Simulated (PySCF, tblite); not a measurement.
# C₂H₁₀OSi₂: bond homolysis, EPR parameters, part 3 of 4

tblite 0.8.0 and PySCF 2.14.0. Atoms count from 0. Earlier steps stand in the parts before.

## 20. Relaxing the molecule at PBE0-D3(BJ)/def2-SVP

This step treats CH₇OSi₂ radical, labelled `C[SiH2]O[SiH2]` (the label fixes atoms and charge, not where charge and spin sit).

The job: settings as JSON, then the geometry in Å.

```
{"job": {"xc": "PBE0", "basis": "def2-SVP", "d3": "d3bj", "grid": 1, "kind": "geom"}, "charge": 0, "multiplicity": 2}
Si    -1.812266     1.093127     0.147541
O     -0.240740     0.698307     0.049720
Si     1.369817     0.886481     0.048564
C      2.138954    -0.836137    -0.103421
H     -2.053806     1.687915     1.454706
H     -2.140458     1.932279    -0.996392
H      1.732731     1.534470     1.311260
H      1.702409     1.732706    -1.099629
H      1.869415    -1.469394     0.737443
H      3.222335    -0.769174    -0.133606
H      1.812303    -1.340829    -1.008636
```

Standard output:

```text
step   0  E = -695.90403158  max force = 0.021271
step   1  E = -695.90923662  max force = 0.003818
step   2  E = -695.90953379  max force = 0.002690
step   3  E = -695.90956715  max force = 0.000335
step   4  E = -695.90957071  max force = 0.000181
optimisation converged
```

Wall time 34 s (1 thread of AMD EPYC 7R43, shared host).

Step by step:

```csv
step,energy from step 0 (eV),largest force component (eV/Å)
0,0.0000,1.0938
1,-0.1416,0.1963
2,-0.1497,0.1383
3,-0.1506,0.0172
4,-0.1507,0.0093
```

Distances of close pairs at the start and the end, largest changes first:

```csv
bond,before (Å),after (Å),change (Å)
Si0–H4,1.456,1.502,+0.046
Si0–H5,1.456,1.501,+0.045
O1–Si2,1.622,1.660,+0.039
Si2–H6,1.465,1.496,+0.031
Si2–H7,1.465,1.496,+0.031
Si2–C3,1.893,1.864,-0.028
Si0–O1,1.623,1.649,+0.026
C3–H9,1.086,1.102,+0.016
```

The next job starts from the end point, and lists it.

```csv
at the end point,value
"rotational constants (GHz, main isotopes)","14.730, 1.872, 1.749"
dipole moment (D),0.77
⟨S²⟩,0.751
```

## 21. Single point (CH₇OSi₂ radical): M06-2X/def2-TZVP

Geometry: PBE0-D3(BJ)/def2-SVP.

The job: settings as JSON, then the geometry in Å.

```
{"job": {"kind": "sp", "xc": "M06-2X", "basis": "def2-TZVP", "grid": 3}, "charge": 0, "multiplicity": 2}
Si    -1.872166     1.060705     0.134247
O     -0.275039     0.663773     0.026118
Si     1.374764     0.847888     0.034107
C      2.179841    -0.829541    -0.083663
H     -2.152050     1.737640     1.445337
H     -2.257112     1.968765    -0.997885
H      1.781585     1.539227     1.296945
H      1.770689     1.705111    -1.125821
H      1.901634    -1.459298     0.775074
H      3.276792    -0.730317    -0.097034
H      1.870285    -1.346682    -1.004630
```

Standard output:

```text
coarse grid: 40488 points
cycle   1  E = -696.4454161205  dE =  1.231e-01  |g| = 4.809e-01  |ddm| = 1.662e+00
cycle   2  E = -696.3848742365  dE =  6.054e-02  |g| = 6.513e-01  |ddm| = 5.704e-01
cycle   3  E = -696.5351073898  dE = -1.502e-01  |g| = 5.259e-02  |ddm| = 3.355e-01
cycle   4  E = -696.5362731361  dE = -1.166e-03  |g| = 2.409e-02  |ddm| = 5.864e-02
cycle   5  E = -696.5366006044  dE = -3.275e-04  |g| = 4.976e-03  |ddm| = 2.430e-02
cycle   6  E = -696.5366231651  dE = -2.256e-05  |g| = 1.649e-03  |ddm| = 8.344e-03
cycle   7  E = -696.5366271236  dE = -3.959e-06  |g| = 3.902e-04  |ddm| = 4.450e-03
final grid: 135216 points
cycle   8  E = -696.5363074490  dE = -8.158e-06  |g| = 1.498e-03  |ddm| = 6.247e-03
cycle   9  E = -696.5363076405  dE = -1.915e-07  |g| = 1.331e-03  |ddm| = 1.690e-03
cycle  10  E = -696.5363082170  dE = -5.765e-07  |g| = 3.497e-04  |ddm| = 7.510e-04
cycle  11  E = -696.5363082619  dE = -4.486e-08  |g| = 8.077e-05  |ddm| = 2.012e-04
cycle  12  E = -696.5363082683  dE = -6.361e-09  |g| = 4.267e-05  |ddm| = 1.250e-04
converged SCF energy = -696.5363082683
```

It took 32 s on 1 thread of AMD EPYC 7R43, shared host.

## 22. Relaxing the molecule with GFN2-xTB

This step treats C2H9OSi2 radical, labelled `C[SiH]O[SiH2]C` (the label fixes atoms and charge, not where charge and spin sit).

The job: settings as JSON, then the geometry in Å.

```
{"job": {"kind": "relax", "xc": "GFN2-xTB", "basis": "xTB"}, "charge": 0, "multiplicity": 2}
C     -1.845900    -0.997300    -0.096900
Si    -1.676200     0.866000     0.098600
O     -0.051900     1.281200     0.170200
Si     1.560000     1.052900     0.046000
C      1.955400    -0.787800    -0.077900
H     -2.942200    -1.259800    -0.112800
H     -1.384400    -1.535300     0.723200
H     -1.404900    -1.325300    -1.033000
H     -2.316700     1.564300    -1.014700
H      2.192800     1.594800     1.300900
H      2.085200     1.770700    -1.128500
H      1.572900    -1.355100     0.777500
H      3.038200    -0.928400    -0.124700
H      1.522000    -1.215700    -1.009400
```

Standard output:

```text
step      E/eV     max force
  0    -446.94323    1.268
  1    -447.00703    0.469
  2    -447.02231    0.311
  3    -447.03142    0.267
  4    -447.03901    0.226
  5    -447.04342    0.204
  6    -447.04998    0.270
  7    -447.05752    0.271
  8    -447.06404    0.232
  9    -447.06682    0.125
 10    -447.06796    0.079
 11    -447.06867    0.080
 12    -447.06933    0.091
 13    -447.06973    0.058
 14    -447.06994    0.039
 15    -447.07014    0.036
 16    -447.07045    0.066
 17    -447.07078    0.073
 18    -447.07100    0.043
 19    -447.07109    0.026
 20    -447.07117    0.029
 21    -447.07129    0.035
 22    -447.07143    0.038
 23    -447.07153    0.024
 24    -447.07159    0.021
 25    -447.07165    0.023
 26    -447.07173    0.033
 27    -447.07186    0.037
 28    -447.07202    0.036
 29    -447.07217    0.031
 30    -447.07231    0.036
 31    -447.07249    0.054
 32    -447.07271    0.053
 33    -447.07289    0.030
 34    -447.07300    0.024
 35    -447.07309    0.029
 36    -447.07324    0.051
 37    -447.07349    0.067
 38    -447.07381    0.060
 39    -447.07403    0.030
 40    -447.07412    0.022
 41    -447.07417    0.020
 42    -447.07423    0.025
 43    -447.07431    0.026
 44    -447.07439    0.026
 45    -447.07445    0.026
 46    -447.07450    0.023
 47    -447.07457    0.023
 48    -447.07467    0.027
 49    -447.07478    0.027
 50    -447.07489    0.028
 51    -447.07499    0.027
 52    -447.07509    0.029
 53    -447.07518    0.027
 54    -447.07526    0.021
 55    -447.07534    0.022
 56    -447.07539    0.015
 57    -447.07542    0.015
 58    -447.07545    0.016
 59    -447.07549    0.018
 60    -447.07553    0.025
 61    -447.07557    0.014
 62    -447.07559    0.010
```

Along the way: (not every step is listed)

```csv
step,energy from step 0 (eV),largest force (eV/Å)
0,0.0000,1.2682
1,-0.0638,0.4688
2,-0.0791,0.3106
3,-0.0882,0.2665
4,-0.0958,0.2259
5,-0.1002,0.2042
6,-0.1067,0.2703
7,-0.1143,0.2713
8,-0.1208,0.2322
12,-0.1261,0.0913
16,-0.1272,0.0662
20,-0.1279,0.0294
24,-0.1284,0.0214
28,-0.1288,0.0356
32,-0.1295,0.0531
36,-0.1300,0.0512
40,-0.1309,0.0218
44,-0.1312,0.0260
48,-0.1314,0.0268
52,-0.1319,0.0286
56,-0.1322,0.0154
57,-0.1322,0.0148
58,-0.1322,0.0156
59,-0.1323,0.0185
60,-0.1323,0.0248
61,-0.1323,0.0143
62,-0.1324,0.0096
```

Distances of close pairs at the start and the end, largest changes first:

```csv
bond,before (Å),after (Å),change (Å)
Si1–O2,1.678,1.629,-0.049
Si3–H9,1.506,1.462,-0.044
C0–H5,1.127,1.085,-0.042
C4–H13,1.113,1.087,-0.026
C0–Si1,1.881,1.899,+0.018
O2–Si3,1.633,1.621,-0.012
Si3–C4,1.887,1.896,+0.010
Si3–H10,1.473,1.465,-0.008
```

The next job starts from the end point, and lists it.

## 23. Infrared spectrum with GFN2-xTB

The job: settings as JSON, then the geometry in Å.

```
{"job": {"kind": "ir", "xc": "GFN2-xTB", "basis": "xTB"}, "charge": 0, "multiplicity": 2}
C     -1.921479    -1.001601    -0.091470
Si    -1.641194     0.865608     0.115698
O     -0.053708     1.181901     0.299810
Si     1.543606     1.042520     0.060763
C      2.020575    -0.786237    -0.095635
H     -2.977860    -1.229777    -0.191819
H     -1.536645    -1.564347     0.754759
H     -1.415341    -1.364067    -0.985832
H     -2.068497     1.657594    -1.038029
H      2.138909     1.659437     1.245293
H      1.852729     1.767434    -1.174007
H      1.665438    -1.360323     0.756355
H      3.098426    -0.906507    -0.146039
H      1.599474    -1.236403    -0.991256
```

Standard output:

```text
mode    cm-1     km/mol
  1     -21.6      0.13
  2      54.7      0.48
  3      76.4      2.36
  4     114.0      0.02
  5     136.2      1.34
  6     167.4      3.21
  7     254.3     18.22
  8     475.2     45.00
  9     512.2     48.10
 10     542.9     11.58
 11     609.0     36.66
 12     623.9    110.40
 13     701.3     80.18
 14     739.8     34.94
 15     765.0     32.33
 16     781.6    377.56
 17     820.3     22.62
 18     823.0    165.08
 19     830.0    140.84
 20     851.9    122.89
 21    1066.4    686.52
 22    1360.2      3.25
 23    1377.0     14.05
 24    1481.2      0.64
 25    1485.8      0.90
 26    1493.1      0.43
 27    1495.8      0.51
 28    2223.6    112.86
 29    2232.7    626.46
 30    2261.0    225.77
 31    2984.7     29.80
 32    3025.8     41.78
 33    3030.4     26.64
 34    3034.5     21.38
 35    3046.8     31.88
 36    3051.1     23.99
ZPE 266.472  H(298)-E 293.862  G(298)-E 175.567 kJ/mol  S 396.76 J/(mol K)
```

The strongest bands and the atoms that carry them (share of the mass-weighted mode):

```csv
cm⁻¹,km/mol,atoms
782,377.6,"Si3 26 %, H10 21 %, H9 20 %, C4 13 %"
823,165.1,"H5 37 %, C0 14 %, H6 13 %, H7 13 %"
830,140.8,"H7 28 %, H6 25 %, C0 12 %"
852,122.9,"H12 25 %, Si3 12 %, C4 11 %, H9 10 %"
1066,686.5,"O2 77 %, Si3 10 %, Si1 10 %"
2224,112.9,"H8 55 %, H10 38 %"
2233,626.5,"H10 48 %, H8 42 %"
2261,225.8,"H9 87 %, H10 11 %"
```

## 24. Geometry optimisation at PBE0-D3(BJ)/def2-SVP

This step treats C₂H₉OSi₂ radical, labelled `C[SiH]O[SiH2]C` (the label fixes atoms and charge, not where charge and spin sit).

Settings changed since step 23:

```diff
@@ -1,2 +1,2 @@
-{"job": {"kind": "ir", "xc": "GFN2-xTB", "basis": "xTB"}, "charge": 0, "multiplicity": 2}
+{"job": {"xc": "PBE0", "basis": "def2-SVP", "d3": "d3bj", "grid": 1, "kind": "geom"}, "charge": 0, "multiplicity": 2}
 C     -1.921479    -1.001601    -0.091470
```

Standard output:

```text
step   0  E = -735.15973708  max force = 0.019373
step   1  E = -735.16470826  max force = 0.003016
step   2  E = -735.16505505  max force = 0.001899
step   3  E = -735.16509612  max force = 0.000297
step   4  E = -735.16511692  max force = 0.000399
step   5  E = -735.16515429  max force = 0.000425
step   6  E = -735.16518557  max force = 0.000370
step   7  E = -735.16503343  max force = 0.001492
step   8  E = -735.16542232  max force = 0.001277
step   9  E = -735.16573052  max force = 0.001364
step  10  E = -735.16605140  max force = 0.000863
step  11  E = -735.16605231  max force = 0.001164
step  12  E = -735.16610027  max force = 0.000479
step  13  E = -735.16612422  max force = 0.000234
step  14  E = -735.16613039  max force = 0.000179
optimisation converged
```

Wall time 3.1 min (1 thread of AMD EPYC 7R43, shared host).

The steps of the relaxation: (the energy doesn't fall at every step)

```csv
step,energy from step 0 (eV),largest force component (eV/Å)
0,0.0000,0.9962
1,-0.1353,0.1551
2,-0.1447,0.0977
3,-0.1458,0.0153
4,-0.1464,0.0205
5,-0.1474,0.0219
6,-0.1483,0.0190
7,-0.1441,0.0767
8,-0.1547,0.0657
9,-0.1631,0.0701
10,-0.1718,0.0444
11,-0.1718,0.0599
12,-0.1732,0.0246
13,-0.1738,0.0120
14,-0.1740,0.0092
```

Close pairs (by a distance rule), those that changed most:

```csv
bond,before (Å),after (Å),change (Å)
O2–Si3,1.621,1.662,+0.041
Si1–H8,1.463,1.501,+0.037
Si1–O2,1.629,1.664,+0.035
Si3–H9,1.462,1.496,+0.034
Si3–H10,1.465,1.492,+0.027
Si3–C4,1.896,1.870,-0.026
C0–Si1,1.899,1.880,-0.020
C4–H12,1.086,1.102,+0.016
```

The final coordinates are the input of the step that follows.

```csv
at the end point,value
point group (found at 0.08 Å tolerance),C1
"rotational constants (GHz, main isotopes)","5.325, 1.700, 1.357"
dipole moment (D),1.64
⟨S²⟩,0.751
```

## 25. Single point (C₂H₉OSi₂ radical, C[SiH]O[SiH2]C): M06-2X/def2-TZVP

Geometry: PBE0-D3(BJ)/def2-SVP.

The job: settings as JSON, then the geometry in Å.

```
{"job": {"kind": "sp", "xc": "M06-2X", "basis": "def2-TZVP", "grid": 3}, "charge": 0, "multiplicity": 2}
C     -2.060305    -0.765775    -0.225538
Si    -1.459654     0.937335     0.295620
O      0.095329     1.179929    -0.245538
Si     1.704702     0.855916     0.015492
C      2.026989    -0.984693    -0.061671
H     -3.118755    -0.900947     0.046435
H     -1.476365    -1.566104     0.253977
H     -1.965155    -0.877623    -1.318908
H     -2.319847     2.004320    -0.315639
H      2.108803     1.387474     1.354490
H      2.479317     1.566431    -1.043255
H      1.479981    -1.513957     0.734399
H      3.100489    -1.196424     0.067145
H      1.709960    -1.399010    -1.031235
```

Standard output:

```text
coarse grid: 50616 points
cycle   1  E = -735.7602420213  dE =  2.318e-01  |g| = 4.995e-01  |ddm| = 1.906e+00
cycle   2  E = -735.7010611014  dE =  5.918e-02  |g| = 6.646e-01  |ddm| = 6.376e-01
cycle   3  E = -735.8589375422  dE = -1.579e-01  |g| = 6.599e-02  |ddm| = 3.816e-01
cycle   4  E = -735.8606469016  dE = -1.709e-03  |g| = 2.958e-02  |ddm| = 6.712e-02
cycle   5  E = -735.8611513831  dE = -5.045e-04  |g| = 4.899e-03  |ddm| = 3.636e-02
cycle   6  E = -735.8611783942  dE = -2.701e-05  |g| = 1.853e-03  |ddm| = 1.432e-02
cycle   7  E = -735.8611832866  dE = -4.892e-06  |g| = 5.106e-04  |ddm| = 8.144e-03
final grid: 168952 points
cycle   8  E = -735.8612396278  dE = -1.054e-05  |g| = 1.544e-03  |ddm| = 9.273e-03
cycle   9  E = -735.8612400317  dE = -4.039e-07  |g| = 1.209e-03  |ddm| = 2.144e-03
cycle  10  E = -735.8612406186  dE = -5.870e-07  |g| = 2.781e-04  |ddm| = 8.383e-04
cycle  11  E = -735.8612406522  dE = -3.354e-08  |g| = 1.106e-04  |ddm| = 2.811e-04
cycle  12  E = -735.8612406601  dE = -7.961e-09  |g| = 5.323e-05  |ddm| = 1.936e-04
converged SCF energy = -735.8612406601
```

Run time: 60 s. Hardware: 1 thread of AMD EPYC 7R43, shared host; peak memory 0.91 GiB.

## 26. Bond homolysis: M06-2X/def2-TZVP

This step combines the energies above: geometries from PBE0-D3(BJ)/def2-SVP, zero-point and thermal terms from GFN2-xTB.

The job: settings as JSON, then the geometry in Å.

```
{"job": {"kind": "bd", "cap": 8, "geom": {"xc": "PBE0", "basis": "def2-SVP", "d3": "d3bj", "grid": 1}, "level": {"xc": "M06-2X", "basis": "def2-TZVP", "grid": 3}}, "charge": 0, "multiplicity": 1}
C     -1.862191    -0.991198    -0.091596
Si    -1.665452     0.857364     0.121658
O     -0.069379     1.288770     0.167002
Si     1.562497     1.038327     0.066589
C      1.958633    -0.783997    -0.089256
H     -2.931175    -1.258085    -0.104005
H     -1.384795    -1.541088     0.734215
H     -1.416306    -1.334326    -1.038068
H     -2.310411     1.293537     1.397099
H     -2.325724     1.571150    -1.013434
H      2.202197     1.597497     1.295633
H      2.092068     1.774708    -1.121623
H      1.581388    -1.348402     0.777589
H      3.049405    -0.930777    -0.141271
H      1.514623    -1.213766    -1.000509
```

Output (the driver's rows laid out field by field):

```text
homolysis bond by bond, M06-2X/def2-TZVP // PBE0-D3(BJ)/def2-SVP

row 1
  atoms                   0 5
  elements                C H
  length                  1.1019
  fragments               formula C2H9OSi2, charge 0, multiplicity 2, smiles [CH2][SiH2]O[SiH2]C, kept yes, pieces 1, point_group C1, largest_spin C 1.025; formula H, charge 0, multiplicity 2, smiles [H], kept yes, pieces 1
  electronic              448.37
  zero_kelvin             411.3
  enthalpy                417.58
  free_energy             381.44

row 2
  atoms                   1 2
  elements                Si O
  length                  1.654
  fragments               formula CH5Si, charge 0, multiplicity 2, smiles C[SiH2], kept yes, pieces 1, point_group Cs, largest_spin Si 0.976; formula CH5OSi, charge 0, multiplicity 2, smiles C[SiH2][O], kept yes, pieces 1, point_group Cs, largest_spin O 0.962
  electronic              562.08
  zero_kelvin             547.75
  enthalpy                550.03
  free_energy             497.34

row 3
  atoms                   0 1
  elements                C Si
  length                  1.8712
  fragments               formula CH3, charge 0, multiplicity 2, smiles [CH3], kept yes, pieces 1, point_group D3h, largest_spin C 1.111; formula CH7OSi2, charge 0, multiplicity 2, smiles C[SiH2]O[SiH2], kept yes, pieces 1, point_group C1, largest_spin Si 0.887
  electronic              399.33
  zero_kelvin             376.74
  enthalpy                382.52
  free_energy             334.39

row 4
  atoms                   1 8
  elements                Si H
  length                  1.4943
  fragments               formula C2H9OSi2, charge 0, multiplicity 2, smiles C[SiH]O[SiH2]C, kept yes, pieces 1, point_group C1, largest_spin Si 0.855; formula H, charge 0, multiplicity 2, smiles [H], kept yes, pieces 1
  electronic              400.96
  zero_kelvin             378.92
  enthalpy                384.17
  free_energy             350.45
```

Wall time 15 min (1 thread of AMD EPYC 7R43, shared host); peak memory 0.91 GiB.

Some single points behind these values are not shown above.

Dissociation energies (kJ/mol, gas phase, 298 K for the thermal columns):

```csv
bond,fragments,electronic,enthalpy,free energy
C0–H5,[CH2][SiH2]O[SiH2]C + [H],448.4,417.6,381.4
Si1–O2,C[SiH2] + C[SiH2][O],562.1,550.0,497.3
C0–Si1,[CH3] + C[SiH2]O[SiH2],399.3,382.5,334.4
Si1–H8,C[SiH]O[SiH2]C + [H],401.0,384.2,350.4
```

## 27. EPR parameters (CH₇OSi₂ radical): UKS B3LYP, pcH-1 on C H O Si

The job: settings as JSON, then the geometry in Å.

```
{"job": {"kind": "epr", "basis": "pcH-1"}, "charge": 0, "multiplicity": 2}
Si    -1.872166     1.060705     0.134247
O     -0.275039     0.663773     0.026118
Si     1.374764     0.847888     0.034107
C      2.179841    -0.829541    -0.083663
H     -2.152050     1.737640     1.445337
H     -2.257112     1.968765    -0.997885
H      1.781585     1.539227     1.296945
H      1.770689     1.705111    -1.125821
H      1.901634    -1.459298     0.775074
H      3.276792    -0.730317    -0.097034
H      1.870285    -1.346682    -1.004630
```

Level: UKS B3LYP, pcH-1 on C H O Si, non-relativistic, mean-field spin-orbit, GIAO.

Standard output:

```text
UKS, coarse grid
  cycle   1  E = -696.45744141  |g| = 6.36e-01
  cycle   2  E = -696.00894143  |g| = 1.22e+00
  cycle   3  E = -696.58981553  |g| = 1.39e-01
  cycle   4  E = -696.59668571  |g| = 5.71e-02
  cycle   5  E = -696.59820289  |g| = 1.08e-02
  cycle   6  E = -696.59826104  |g| = 1.98e-03
  cycle   7  E = -696.59826249  |g| = 5.33e-04
UKS, final grid
  cycle   1  E = -696.59828874  |g| = 5.78e-04
  cycle   2  E = -696.59828856  |g| = 9.69e-04
  cycle   3  E = -696.59828888  |g| = 1.02e-04
  cycle   4  E = -696.59828888  |g| = 2.24e-05
E = -696.59828888 Eh   <S^2> = 0.7511 (exact 0.7500)
g shifts (ppm)      1          2          3
  rmc          -148       -148       -148
  gc             64         19         49
  oz_so        -726       -101       1781
  total        -810       -231       1682
hyperfine (MHz)  atom isotope    a_iso     a_fc   dipolar eigenvalues
    0  29Si    -661.34    -662.38   -154.16     76.82     77.34
    1   17O     -52.50     -52.43    -24.12     11.45     12.67
    2  29Si     -17.30     -17.33     -4.28      2.09      2.18
    3   13C      -0.29      -0.29     -0.20     -0.16      0.36
    4    1H     105.36     105.36     -7.98      0.37      7.61
    5    1H     106.95     106.94     -7.97      0.39      7.58
    6    1H       2.87       2.87     -1.20     -0.99      2.19
    7    1H       3.36       3.35     -1.18     -0.98      2.16
    8    1H       0.02       0.02     -0.84     -0.75      1.59
    9    1H      -0.33      -0.33     -0.47     -0.46      0.93
   10    1H       0.02       0.01     -0.84     -0.75      1.59
```

Run time: 31 s. Hardware: 1 thread of AMD EPYC 7R43, shared host.

Principal g values 2.00151, 2.00209, 2.00400; g(iso) = 2.00253, against 2.00232 for a free electron.

Mean a(iso) over the nuclei that a row names, and the largest dipolar term of the row (other rows stand at the frozen geometry):

```csv
nuclei,isotope,a(iso) (MHz),"a(iso) (G, at g = 2.0023)",largest dipolar term (MHz)
Si0,29Si,-661.3,-236.0,-154.2
"H4, H5",1H,106.2,37.9,-8.0
O1,17O,-52.5,-18.7,-24.1
Si2,29Si,-17.3,-6.2,-4.3
"H6, H7",1H,3.1,1.1,2.2
C3,13C,-0.3,-0.1,0.4
"H8, H9, H10",1H,-0.1,0.0,1.6
```

Mulliken spin populations:

```csv
atom,value (e)
Si0,0.86
O1,0.04
Si2,0.00
C3,0.00
H4,0.05
H5,0.05
H6,0.00
H7,0.00
H8,0.00
H9,0.00
H10,0.00
```

In first order the couplings over 0.8 MHz of 1H give 9 distinct lines over 78.0 G, if the averaged nuclei exchange fast.

## 28. Spectra of the species

The job: settings as JSON, then the geometry in Å.

```
{"job": {"kind": "bd", "cap": 8, "geom": {"xc": "PBE0", "basis": "def2-SVP", "d3": "d3bj", "grid": 1}, "level": {"xc": "M06-2X", "basis": "def2-TZVP", "grid": 3}, "spectra": true}, "charge": 0, "multiplicity": 1}
C     -1.862191    -0.991198    -0.091596
Si    -1.665452     0.857364     0.121658
O     -0.069379     1.288770     0.167002
Si     1.562497     1.038327     0.066589
C      1.958633    -0.783997    -0.089256
H     -2.931175    -1.258085    -0.104005
H     -1.384795    -1.541088     0.734215
H     -1.416306    -1.334326    -1.038068
H     -2.310411     1.293537     1.397099
H     -2.325724     1.571150    -1.013434
H      2.202197     1.597497     1.295633
H      2.092068     1.774708    -1.121623
H      1.581388    -1.348402     0.777589
H      3.049405    -0.930777    -0.141271
H      1.514623    -1.213766    -1.000509
```

Standard output:

```text
epr C[SiH2]O[SiH2] +0: UKS B3LYP, pcH-1 on C H O Si, non-relativistic, mean-field spin-orbit, GIAO
```

Run time: 31 s. Hardware: 1 thread of AMD EPYC 7R43, shared host.

This step only lists the spectra that were run on the species above.

(Part 3 of 4 ends here.)
